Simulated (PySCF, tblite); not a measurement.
# C4H4BrN3: geometry, infrared bands and NMR shifts

What infrared bands and NMR shifts should C4H4BrN3 (`Cc1nnncc1Br`) show?

Computed with tblite 0.8.0 and PySCF 2.14.0, with density-fitted response routines of our own, on a single molecule in the gas phase. Atoms count from 0, in the outputs and in this text.

### 1 The molecule as given

12 atoms, charge 0, multiplicity 1; geometry from: force field or distance geometry start.

Bonds of the start (Å): C0–C1 1.48, C1–N2 1.35, N2–N3 1.31, N3–N4 1.32, N4–C5 1.33, C5–C6 1.39, C6–Br7 1.92, C6–C1 1.38, C0–H8 1.12, C0–H9 1.11, C0–H10 1.12, C5–H11 1.09.

### 2 Relaxing the molecule with GFN2-xTB

The job: settings as JSON, then the geometry in Å.

```
{"job": {"kind": "relax", "xc": "GFN2-xTB", "basis": "xTB"}, "charge": 0, "multiplicity": 1}
C     -1.821900    -0.030500    -0.014400
C     -0.380200    -0.339800    -0.057800
N      0.108600    -1.596400    -0.189600
N      1.384500    -1.894200    -0.235400
N      2.294100    -0.947600    -0.106400
C      1.880500     0.312800     0.029700
C      0.543600     0.682700     0.069100
Br     0.020100     2.511800     0.289400
H     -1.986900     0.919700     0.552100
H     -2.263200     0.089500    -1.025700
H     -2.363400    -0.846200     0.531300
H      2.585300     1.137400     0.131700
```

The run is started by

```
$ OMP_NUM_THREADS=1 python probes_run.py task.json out
```

This one command runs all jobs of the session in turn.

**Question.** This job is followed by: GFN2-xTB harmonic vibrations, gas phase; GIAO PBE0/pcSseg-1 NMR shielding, non-relativistic, gas phase. Predict these results of the whole session: strongest single infrared mode (GFN2-xTB); zero-point energy (GFN2-xTB); 13C shifts against TMS (PBE0/pcSseg-1); 1H shifts against TMS (PBE0/pcSseg-1, means over atoms taken as alike); 15N shifts against NH3 (PBE0/pcSseg-1); 79Br shifts against HBr (PBE0/pcSseg-1).

The runs gave:

| quantity | value |
| --- | --- |
| strongest single infrared mode (GFN2-xTB) | 1487 cm⁻¹, 117 km/mol |
| zero-point energy (GFN2-xTB) | 49.2 kcal/mol |
| 13C shifts against TMS (PBE0/pcSseg-1) | 165.1, 155.5, 152.4, 25.5 ppm |
| 1H shifts against TMS (PBE0/pcSseg-1, means over atoms taken as alike) | 9.20, 3.01 ppm |
| 15N shifts against NH3 (PBE0/pcSseg-1) | 520.7, 434.7, 432.1 ppm |
| 79Br shifts against HBr (PBE0/pcSseg-1) | 538 ppm |

Relaxing lowered the energy by 0.284 eV in 71 steps; the close pair that moved most is C0–H10, from 1.121 to 1.086 Å. No mode is imaginary among the 30: a minimum at this level. The strongest single mode, at 1487 cm⁻¹, has its largest shares on C6, C1 and C5 (the list is cut at 3 atoms). Unscaled tight-binding wavenumbers are off by several per cent, some by more. Its intensities can rank the bands wrongly. C6 stands next to heavy halogen, whose spin-orbit shielding this run leaves out, so the computed shift lies too far downfield, most of all for carbon beside Br or I. At PBE0/pcSseg-1: The widest tensor belongs to Br7: span 995 ppm, with a paramagnetic part of -1039 ppm. NICS(1)zz of -26 ppm above the planar ring from C1 marks a diatropic (aromatic) ring current. Spin-orbit coupling is left out, which matters for shieldings and couplings at and beside the heavy atoms.

Time and hardware: one of the runs behind this, the PBE0/pcSseg-1 NMR shielding run (12 atoms in its input), took 81 s of wall time on one thread (processor not recorded).
